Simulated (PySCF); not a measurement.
# GaF: the SCF solver's settings

Aim: find out which solver settings change the answer for GaF.

The runs use PySCF 2.14.0; each script names its method and basis.

### Step 1. Where the work starts

GaF: 2 atoms, charge 0, spin multiplicity 1.

Bond lengths: Ga1–F2 2.093 Å.

### Step 2. Base script

Input file input.py:

```python
from pyscf import gto, scf

mol = gto.M(
    atom='Ga 0 0 0; F 0 0 2.093',
    basis='crenbl',
    ecp={'Ga': 'crenbl', 'F': 'crenbl'},
    charge=0,
    spin=0,
    symmetry=True,
    verbose=4,
)
mf = scf.RHF(mol)
mf.kernel()
mf.mulliken_pop()
mf.dip_moment()
print('orbital energies (hartree):', mf.mo_energy[..., max(0, mol.nelec[1]-3):mol.nelec[0]+3].round(4))
```

Command:

```console
$ OMP_NUM_THREADS=1 python input.py
```

The log of this run is left out.

Base result: E(SCF) = -101.479199 Eh, 10 cycles, μ = 4.90 D.

The bond length is a typed value, not an optimised one.

### Step 3. DIIS space off

Run 1 changes DIIS space: default → off.

input.py: that of step 2 with these lines changed.

```diff
@@ -12,2 +12,3 @@
 mf = scf.RHF(mol)
+mf.diis = False
 mf.kernel()
```

Command:

```console
$ OMP_NUM_THREADS=1 python input.py
```

Output:

```text
PySCF version 2.14.0

[INPUT] verbose = 4
[INPUT] num. atoms = 2
[INPUT] num. electrons = 20
[INPUT] charge = 0
[INPUT] spin (= nelec alpha-beta = 2S) = 0
[INPUT] symmetry True subgroup None
[INPUT] Mole.unit = angstrom
[INPUT] Symbol           X                Y                Z      unit          X                Y                Z       unit  Magmom
[INPUT]  1 Ga     0.000000000000   0.000000000000   0.000000000000 AA    0.000000000000   0.000000000000   0.000000000000 Bohr   0.0
[INPUT]  2 F      0.000000000000   0.000000000000   2.093000000000 AA    0.000000000000   0.000000000000   3.955196778715 Bohr   0.0

nuclear repulsion = 23.0077048226087
point group symmetry = Coov
symmetry origin: [0.         0.         0.88991928]
symmetry axis x: [1. 0. 0.]
symmetry axis y: [0. 1. 0.]
symmetry axis z: [0. 0. 1.]
num. orbitals of irrep A1 = 18
num. orbitals of irrep E1x = 11
num. orbitals of irrep E1y = 11
num. orbitals of irrep E2x = 4
num. orbitals of irrep E2y = 4
number of shells = 18
number of NR pGTOs = 48
number of NR cGTOs = 48
basis = crenbl
ecp = {'Ga': 'crenbl', 'F': 'crenbl'}

******** <class 'pyscf.scf.hf_symm.SymAdaptedRHF'> ********
method = SymAdaptedRHF
initial guess = minao
damping factor = 0
level_shift factor = 0
DIIS disabled
SCF conv_tol = 1e-09
SCF conv_tol_grad = None
SCF max_cycles = 50
direct_scf = True
direct_scf_tol = 1e-13
Freeze 0 electrons in irreps []
    20 free electrons in irreps A1 E1x E1y E2x E2y
Set gradient conv threshold to 3.16228e-05
Initial guess from minao.
init E= -93.0589144642961
HOMO (A1) = -0.364661253918145  LUMO (E1y) = -0.0111684876283169  gap/eV = 9.61903
cycle= 1 E= -101.387880102049  delta_E= -8.33  |g|= 0.751  |ddm|= 1.72
HOMO (E1y) = -0.29735819753916  LUMO (E1y) = 0.0153382045057033  gap/eV = 8.50890
cycle= 2 E= -101.43016776319  delta_E= -0.0423  |g|= 0.573  |ddm|= 0.66
HOMO (A1) = -0.405341211865946  LUMO (E1y) = 0.0249743605953365  gap/eV = 11.70948
cycle= 3 E= -101.452955365388  delta_E= -0.0228  |g|= 0.444  |ddm|= 0.403
HOMO (A1) = -0.358065278495193  LUMO (E1y) = 0.0235753071936986  gap/eV = 10.38497
cycle= 4 E= -101.463331621427  delta_E= -0.0104  |g|= 0.331  |ddm|= 0.301
HOMO (A1) = -0.40134689224248  LUMO (E1y) = 0.0253837544484659  gap/eV = 11.61193
cycle= 5 E= -101.470616690869  delta_E= -0.00729  |g|= 0.253  |ddm|= 0.229
HOMO (A1) = -0.376239582921762  LUMO (E1y) = 0.0238569859696518  gap/eV = 10.88718
cycle= 6 E= -101.474236306036  delta_E= -0.00362  |g|= 0.188  |ddm|= 0.171
HOMO (A1) = -0.398190771430554  LUMO (E1y) = 0.0249673582113754  gap/eV = 11.51472
cycle= 7 E= -101.476493561242  delta_E= -0.00226  |g|= 0.142  |ddm|= 0.128
HOMO (A1) = -0.384070600303778  LUMO (E1y) = 0.0240587543684092  gap/eV = 11.10577
cycle= 8 E= -101.477666135213  delta_E= -0.00117  |g|= 0.105  |ddm|= 0.0958
HOMO (A1) = -0.395662186297396  LUMO (E1y) = 0.0247177668717424  gap/eV = 11.43912
cycle= 9 E= -101.478357468784  delta_E= -0.000691  |g|= 0.0788  |ddm|= 0.0715
HOMO (A1) = -0.38770003660291  LUMO (E1y) = 0.0242029796420302  gap/eV = 11.20845
cycle= 10 E= -101.478726685673  delta_E= -0.000369  |g|= 0.0585  |ddm|= 0.0533
HOMO (A1) = -0.393969791870334  LUMO (E1y) = 0.0245805657889848  gap/eV = 11.38934
cycle= 11 E= -101.478938342294  delta_E= -0.000212  |g|= 0.0438  |ddm|= 0.0398
HOMO (A1) = -0.389501706390318  LUMO (E1y) = 0.0242923556033341  gap/eV = 11.25991
cycle= 12 E= -101.479053272846  delta_E= -0.000115  |g|= 0.0325  |ddm|= 0.0296
HOMO (A1) = -0.392935065184664  LUMO (E1y) = 0.0245053230319132  gap/eV = 11.35913
cycle= 13 E= -101.479118197156  delta_E= -6.49e-05  |g|= 0.0243  |ddm|= 0.0221
HOMO (A1) = -0.390438612313504  LUMO (E1y) = 0.0243446091216275  gap/eV = 11.28683
cycle= 14 E= -101.479153792427  delta_E= -3.56e-05  |g|= 0.0181  |ddm|= 0.0164
HOMO (A1) = -0.392330635648841  LUMO (E1y) = 0.0244638570957207  gap/eV = 11.34156
cycle= 15 E= -101.479173742297  delta_E= -1.99e-05  |g|= 0.0135  |ddm|= 0.0123
HOMO (A1) = -0.390939730688495  LUMO (E1y) = 0.0243743908209559  gap/eV = 11.30127
cycle= 16 E= -101.479184740034  delta_E= -1.1e-05  |g|= 0.01  |ddm|= 0.00913
HOMO (A1) = -0.391985823009892  LUMO (E1y) = 0.0244409178771634  gap/eV = 11.33155
cycle= 17 E= -101.479190877448  delta_E= -6.14e-06  |g|= 0.00749  |ddm|= 0.0068
HOMO (A1) = -0.391212159426391  LUMO (E1y) = 0.0243911591803565  gap/eV = 11.30914
cycle= 18 E= -101.479194271252  delta_E= -3.39e-06  |g|= 0.00558  |ddm|= 0.00507
HOMO (A1) = -0.391791570117254  LUMO (E1y) = 0.0244282001221647  gap/eV = 11.32592
cycle= 19 E= -101.479196160738  delta_E= -1.89e-06  |g|= 0.00416  |ddm|= 0.00378
HOMO (A1) = -0.391361633662701  LUMO (E1y) = 0.0244005417275652  gap/eV = 11.31347
cycle= 20 E= -101.479197207368  delta_E= -1.05e-06  |g|= 0.0031  |ddm|= 0.00281
HOMO (A1) = -0.391682871891044  LUMO (E1y) = 0.024421141823  gap/eV = 11.32277
cycle= 21 E= -101.479197789316  delta_E= -5.82e-07  |g|= 0.00231  |ddm|= 0.0021
HOMO (A1) = -0.391444070594064  LUMO (E1y) = 0.0244057740191406  gap/eV = 11.31585
cycle= 22 E= -101.47919811198  delta_E= -3.23e-07  |g|= 0.00172  |ddm|= 0.00156
HOMO (A1) = -0.391622269108254  LUMO (E1y) = 0.0244172228029562  gap/eV = 11.32101
cycle= 23 E= -101.479198291259  delta_E= -1.79e-07  |g|= 0.00128  |ddm|= 0.00116
HOMO (A1) = -0.391489666762396  LUMO (E1y) = 0.0244086864039321  gap/eV = 11.31717
cycle= 24 E= -101.479198390714  delta_E= -9.95e-08  |g|= 0.000954  |ddm|= 0.000867
HOMO (A1) = -0.391588547973123  LUMO (E1y) = 0.0244150465463266  gap/eV = 11.32003
cycle= 25 E= -101.479198445951  delta_E= -5.52e-08  |g|= 0.000711  |ddm|= 0.000646
HOMO (A1) = -0.391514926690023  LUMO (E1y) = 0.0244103057448557  gap/eV = 11.31790
cycle= 26 E= -101.479198476603  delta_E= -3.07e-08  |g|= 0.00053  |ddm|= 0.000481
HOMO (A1) = -0.391569804762416  LUMO (E1y) = 0.0244138380642547  gap/eV = 11.31949
cycle= 27 E= -101.479198493624  delta_E= -1.7e-08  |g|= 0.000395  |ddm|= 0.000359
HOMO (A1) = -0.391528933028183  LUMO (E1y) = 0.0244112055610359  gap/eV = 11.31831
cycle= 28 E= -101.47919850307  delta_E= -9.45e-09  |g|= 0.000294  |ddm|= 0.000267
HOMO (A1) = -0.391559392826344  LUMO (E1y) = 0.0244131670260526  gap/eV = 11.31919
cycle= 29 E= -101.479198508315  delta_E= -5.24e-09  |g|= 0.000219  |ddm|= 0.000199
HOMO (A1) = -0.391536703264025  LUMO (E1y) = 0.02441170537191  gap/eV = 11.31853
cycle= 30 E= -101.479198511226  delta_E= -2.91e-09  |g|= 0.000163  |ddm|= 0.000148
HOMO (A1) = -0.39155361078836  LUMO (E1y) = 0.0244127944392709  gap/eV = 11.31902
cycle= 31 E= -101.479198512842  delta_E= -1.62e-09  |g|= 0.000122  |ddm|= 0.000111
HOMO (A1) = -0.39154101513037  LUMO (E1y) = 0.0244119829329028  gap/eV = 11.31866
cycle= 32 E= -101.479198513739  delta_E= -8.97e-10  |g|= 9.06e-05  |ddm|= 8.23e-05
HOMO (A1) = -0.391550400414562  LUMO (E1y) = 0.0244125875758709  gap/eV = 11.31893
cycle= 33 E= -101.479198514237  delta_E= -4.98e-10  |g|= 6.75e-05  |ddm|= 6.14e-05
HOMO (A1) = -0.391543408250846  LUMO (E1y) = 0.0244121370498136  gap/eV = 11.31873
cycle= 34 E= -101.479198514514  delta_E= -2.77e-10  |g|= 5.03e-05  |ddm|= 4.57e-05
HOMO (A1) = -0.39154861807733  LUMO (E1y) = 0.0244124727285766  gap/eV = 11.31888
cycle= 35 E= -101.479198514667  delta_E= -1.53e-10  |g|= 3.75e-05  |ddm|= 3.41e-05
HOMO (A1) = -0.391544736569364  LUMO (E1y) = 0.0244122226164116  gap/eV = 11.31877
cycle= 36 E= -101.479198514752  delta_E= -8.52e-11  |g|= 2.79e-05  |ddm|= 2.54e-05
HOMO (A1) = -0.391547628607755  LUMO (E1y) = 0.0244124089693047  gap/eV = 11.31885
Extra cycle  E= -101.4791985148  delta_E= -4.74e-11  |g|= 2.08e-05  |ddm|= 1.89e-05
converged SCF energy = -101.4791985148
 ** Mulliken pop  **
pop of  0 Ga 4s          -0.20289
pop of  0 Ga 5s           1.10250
pop of  0 Ga 6s           1.03193
pop of  0 Ga 4px         -0.00013
pop of  0 Ga 4py         -0.00013
pop of  0 Ga 4pz         -0.00238
pop of  0 Ga 5px          0.01551
pop of  0 Ga 5py          0.01551
pop of  0 Ga 5pz          0.20506
pop of  0 Ga 6px          0.02142
pop of  0 Ga 6py          0.02142
pop of  0 Ga 6pz          0.04142
pop of  0 Ga 3dxy         0.03519
pop of  0 Ga 3dyz         0.03527
pop of  0 Ga 3dz^2        0.03517
pop of  0 Ga 3dxz         0.03527
pop of  0 Ga 3dx2-y2      0.03519
pop of  0 Ga 4dxy         0.38601
pop of  0 Ga 4dyz         0.38679
pop of  0 Ga 4dz^2        0.38539
pop of  0 Ga 4dxz         0.38679
pop of  0 Ga 4dx2-y2      0.38601
pop of  0 Ga 5dxy         0.94887
pop of  0 Ga 5dyz         0.95034
pop of  0 Ga 5dz^2        0.94830
pop of  0 Ga 5dxz         0.95034
pop of  0 Ga 5dx2-y2      0.94887
pop of  0 Ga 6dxy         0.62993
pop of  0 Ga 6dyz         0.62728
pop of  0 Ga 6dz^2        0.62352
pop of  0 Ga 6dxz         0.62728
pop of  0 Ga 6dx2-y2      0.62993
pop of  1 F 2s           -0.05732
pop of  1 F 3s            0.97769
pop of  1 F 4s            0.50078
pop of  1 F 5s            0.57166
pop of  1 F 2px           0.03507
pop of  1 F 2py           0.03507
pop of  1 F 2pz           0.03177
pop of  1 F 3px           0.36187
pop of  1 F 3py           0.36187
pop of  1 F 3pz           0.32815
pop of  1 F 4px           0.85251
pop of  1 F 4py           0.85251
pop of  1 F 4pz           0.79425
pop of  1 F 5px           0.71408
pop of  1 F 5py           0.71408
pop of  1 F 5pz           0.68500
 ** Mulliken atomic charges  **
charge of    0Ga =      0.75903
charge of    1F =     -0.75903
Dipole moment(X, Y, Z, Debye):  0.00000,  0.00000, -4.90043
orbital energies (hartree): [-0.4956 -0.4956 -0.3915  0.0244  0.0244  0.0944]
```

It took 0.88 s on 1 thread of Arm Neoverse V1, shared host.

Outcome: E(SCF) = -101.479199 Eh (no change), 36 cycles, μ = 4.90 D.

### Step 4. Second-order solver on

Run 2 changes second-order solver: off → on.

input.py: that of step 2 with these lines changed.

```diff
@@ -12,2 +12,3 @@
 mf = scf.RHF(mol)
+mf = mf.newton()
 mf.kernel()
```

Command:

```console
$ OMP_NUM_THREADS=1 python input.py
```

Output:

```text
[... 32 set-up lines left out, the same as in an earlier log ...]
******** <class 'pyscf.soscf.newton_ah.SecondOrderSymAdaptedRHF'> ********
method = SecondOrderSymAdaptedRHF
[... 3 set-up lines left out, the same as in an earlier log ...]
DIIS = <class 'pyscf.scf.diis.CDIIS'>
diis_start_cycle = 1
diis_space = 8
diis_damp = 0
[... 5 set-up lines left out, the same as in an earlier log ...]
******** <class 'pyscf.scf.hf_symm.SymAdaptedRHF'> Newton solver flags ********
SCF tol = 1e-09
conv_tol_grad = None
max. SCF cycles = 50
[... 2 set-up lines left out, the same as in an earlier log ...]
max_cycle_inner = 12
max_stepsize = 0.05
ah_start_tol = 1e+09
ah_level_shift = 0
ah_conv_tol = 1e-12
ah_lindep = 1e-14
ah_start_cycle = 1
ah_max_cycle = 40
ah_grad_trust_region = 2.5
kf_interval = 4
kf_trust_region = 5
canonicalization = True
Set conv_tol_grad to 3.16228e-05
[... 1 set-up line left out, the same as in an earlier log ...]
HOMO (A1) = -0.364661253918145  LUMO (E1y) = -0.0111684876283169  gap/eV = 9.61903
Initial guess E= -101.387880102049  |g|= 0.751313
macro= 0  E= -101.476562795507  delta_E= -0.0886827  |g|= 0.751313  2 KF 6 JK
macro= 1  E= -101.479198423673  delta_E= -0.00263563  |g|= 0.0202185  3 KF 9 JK
macro= 2  E= -101.479198514855  delta_E= -9.11824e-08  |g|= 3.49108e-05  2 KF 7 JK
macro= 3  E= -101.479198514855  delta_E= -8.52651e-14  |g|= 5.113e-06  1 KF 2 JK
Canonicalize SCF orbitals
macro X = 4  E=-101.479198514855  |g|= 5.113e-06  total 9 KF 29 JK
converged SCF energy = -101.479198514855
 ** Mulliken pop  **
pop of  0 Ga 4s          -0.20289
pop of  0 Ga 5s           1.10251
pop of  0 Ga 6s           1.03193
pop of  0 Ga 4px         -0.00013
pop of  0 Ga 4py         -0.00013
pop of  0 Ga 4pz         -0.00238
pop of  0 Ga 5px          0.01551
pop of  0 Ga 5py          0.01551
pop of  0 Ga 5pz          0.20507
pop of  0 Ga 6px          0.02142
pop of  0 Ga 6py          0.02142
pop of  0 Ga 6pz          0.04142
pop of  0 Ga 3dxy         0.03519
pop of  0 Ga 3dyz         0.03527
pop of  0 Ga 3dz^2        0.03517
pop of  0 Ga 3dxz         0.03527
pop of  0 Ga 3dx2-y2      0.03519
pop of  0 Ga 4dxy         0.38601
pop of  0 Ga 4dyz         0.38679
pop of  0 Ga 4dz^2        0.38539
pop of  0 Ga 4dxz         0.38679
pop of  0 Ga 4dx2-y2      0.38601
pop of  0 Ga 5dxy         0.94887
pop of  0 Ga 5dyz         0.95034
pop of  0 Ga 5dz^2        0.94830
pop of  0 Ga 5dxz         0.95034
pop of  0 Ga 5dx2-y2      0.94887
pop of  0 Ga 6dxy         0.62993
pop of  0 Ga 6dyz         0.62728
pop of  0 Ga 6dz^2        0.62352
pop of  0 Ga 6dxz         0.62728
pop of  0 Ga 6dx2-y2      0.62993
pop of  1 F 2s           -0.05732
pop of  1 F 3s            0.97769
pop of  1 F 4s            0.50078
pop of  1 F 5s            0.57166
pop of  1 F 2px           0.03507
pop of  1 F 2py           0.03507
pop of  1 F 2pz           0.03177
pop of  1 F 3px           0.36187
pop of  1 F 3py           0.36187
pop of  1 F 3pz           0.32815
pop of  1 F 4px           0.85250
pop of  1 F 4py           0.85250
pop of  1 F 4pz           0.79424
pop of  1 F 5px           0.71408
pop of  1 F 5py           0.71408
pop of  1 F 5pz           0.68500
 ** Mulliken atomic charges  **
charge of    0Ga =      0.75902
charge of    1F =     -0.75902
Dipole moment(X, Y, Z, Debye):  0.00000,  0.00000, -4.90039
orbital energies (hartree): [-0.4956 -0.4956 -0.3915  0.0244  0.0244  0.0944]
```

Wall time 0.88 s (1 thread of Arm Neoverse V1, shared host).

This run: E(SCF) = -101.479199 Eh (no change), 4 macro-iterations, μ = 4.90 D.

### Step 5. Convergence threshold 0.001 hartree

Run 3 changes convergence threshold: default → 0.001 hartree.

input.py: that of step 2 with these lines changed.

```diff
@@ -12,2 +12,3 @@
 mf = scf.RHF(mol)
+mf.conv_tol = 0.001
 mf.kernel()
```

Command:

```console
$ OMP_NUM_THREADS=1 python input.py
```

Output, shortened:

```text
[... 39 set-up lines left out, the same as in an earlier log ...]
SCF conv_tol = 0.001
[... 6 set-up lines left out, the same as in an earlier log ...]
Set gradient conv threshold to 0.0316228
[... 1 set-up line left out, the same as in an earlier log ...]
init E= -93.0589144642961
cycle= 1 E= -101.387880102049  delta_E= -8.33  |g|= 0.751  |ddm|= 1.72
cycle= 2 E= -101.43016776319  delta_E= -0.0423  |g|= 0.573  |ddm|= 0.66
cycle= 3 E= -101.478449526249  delta_E= -0.0483  |g|= 0.0463  |ddm|= 0.255
cycle= 4 E= -101.479102852499  delta_E= -0.000653  |g|= 0.00941  |ddm|= 0.0475
Extra cycle  E= -101.479175764809  delta_E= -7.29e-05  |g|= 0.00459  |ddm|= 0.0154
converged SCF energy = -101.479175764809
 ** Mulliken pop  **
pop of  0 Ga 4s          -0.20326
pop of  0 Ga 5s           1.10433
pop of  0 Ga 6s           1.03313
pop of  0 Ga 4px         -0.00014
pop of  0 Ga 4py         -0.00014
pop of  0 Ga 4pz         -0.00233
pop of  0 Ga 5px          0.01611
pop of  0 Ga 5py          0.01611
pop of  0 Ga 5pz          0.20101
pop of  0 Ga 6px          0.02225
pop of  0 Ga 6py          0.02225
pop of  0 Ga 6pz          0.03958
pop of  0 Ga 3dxy         0.03519
pop of  0 Ga 3dyz         0.03526
pop of  0 Ga 3dz^2        0.03516
pop of  0 Ga 3dxz         0.03526
pop of  0 Ga 3dx2-y2      0.03519
pop of  0 Ga 4dxy         0.38601
pop of  0 Ga 4dyz         0.38675
pop of  0 Ga 4dz^2        0.38535
pop of  0 Ga 4dxz         0.38675
pop of  0 Ga 4dx2-y2      0.38601
pop of  0 Ga 5dxy         0.94888
pop of  0 Ga 5dyz         0.95029
pop of  0 Ga 5dz^2        0.94825
pop of  0 Ga 5dxz         0.95029
pop of  0 Ga 5dx2-y2      0.94888
pop of  0 Ga 6dxy         0.62992
pop of  0 Ga 6dyz         0.62737
pop of  0 Ga 6dz^2        0.62362
pop of  0 Ga 6dxz         0.62737
pop of  0 Ga 6dx2-y2      0.62992
pop of  1 F 2s           -0.05732
pop of  1 F 3s            0.97770
pop of  1 F 4s            0.50057
pop of  1 F 5s            0.57142
pop of  1 F 2px           0.03500
pop of  1 F 2py           0.03500
pop of  1 F 2pz           0.03195
pop of  1 F 3px           0.36117
pop of  1 F 3py           0.36117
pop of  1 F 3pz           0.32983
pop of  1 F 4px           0.85105
pop of  1 F 4py           0.85105
pop of  1 F 4pz           0.79750
pop of  1 F 5px           0.71488
pop of  1 F 5py           0.71488
pop of  1 F 5pz           0.68351
 ** Mulliken atomic charges  **
charge of    0Ga =      0.75935
charge of    1F =     -0.75935
Dipole moment(X, Y, Z, Debye):  0.00000,  0.00000, -4.94915
orbital energies (hartree): [-0.4939 -0.4939 -0.3925  0.0242  0.0242  0.0939]
```

Run time: 0.64 s. Hardware: 1 thread of Arm Neoverse V1, shared host.

The convergence threshold (0.001 hartree) is unsound on purpose, so the numbers below don't describe GaF as the base run means it. Result: E(SCF) = -101.479176 Eh, 4 cycles, μ = 4.95 D.

### Step 6. All runs together

| run | E(SCF) (hartree) | from base (eV) | cycles | gap (eV) | dipole (D) |
| --- | --- | --- | --- | --- | --- |
| base | -101.479199 | 0 | 10 | 11.32 | 4.90 |
| DIIS space off | -101.479199 | 0.0000 | 36 | 11.32 | 4.90 |
| second-order solver on | -101.479199 | 0.0000 | 4 macro | 11.32 | 4.90 |
| convergence threshold 0.001 hartree (unsound) | -101.479176 | not comparable | 4 | 11.34 | 4.95 |

Wall time on 1 thread of Arm Neoverse V1, shared host, start-up included: base 0.73 s; DIIS space off 0.88 s; second-order solver on 0.88 s; convergence threshold 0.001 hartree (unsound) 0.64 s.

Distance from each run's final energy (log10 hartree) by cycle:

```
                                          run  cycle 1  cycle 2  cycle 3  cycle 5  cycle 8  cycle 12
                                         base     -1.0     -1.3     -3.1     -4.9     -8.6      done
                               DIIS space off     -1.0     -1.3     -1.6     -2.1     -2.8      -3.8
                       second-order solver on     -2.6     -7.0    < -11     done     done      done
convergence threshold 0.001 hartree (unsound)     -1.0     -1.3     -3.1     done     done      done
```

With DIIS space off or second-order solver on the SCF ends at the base energy. The base needs 10 cycles and the run with DIIS space off needs 36. Rows marked unsound come from settings spoiled on purpose.
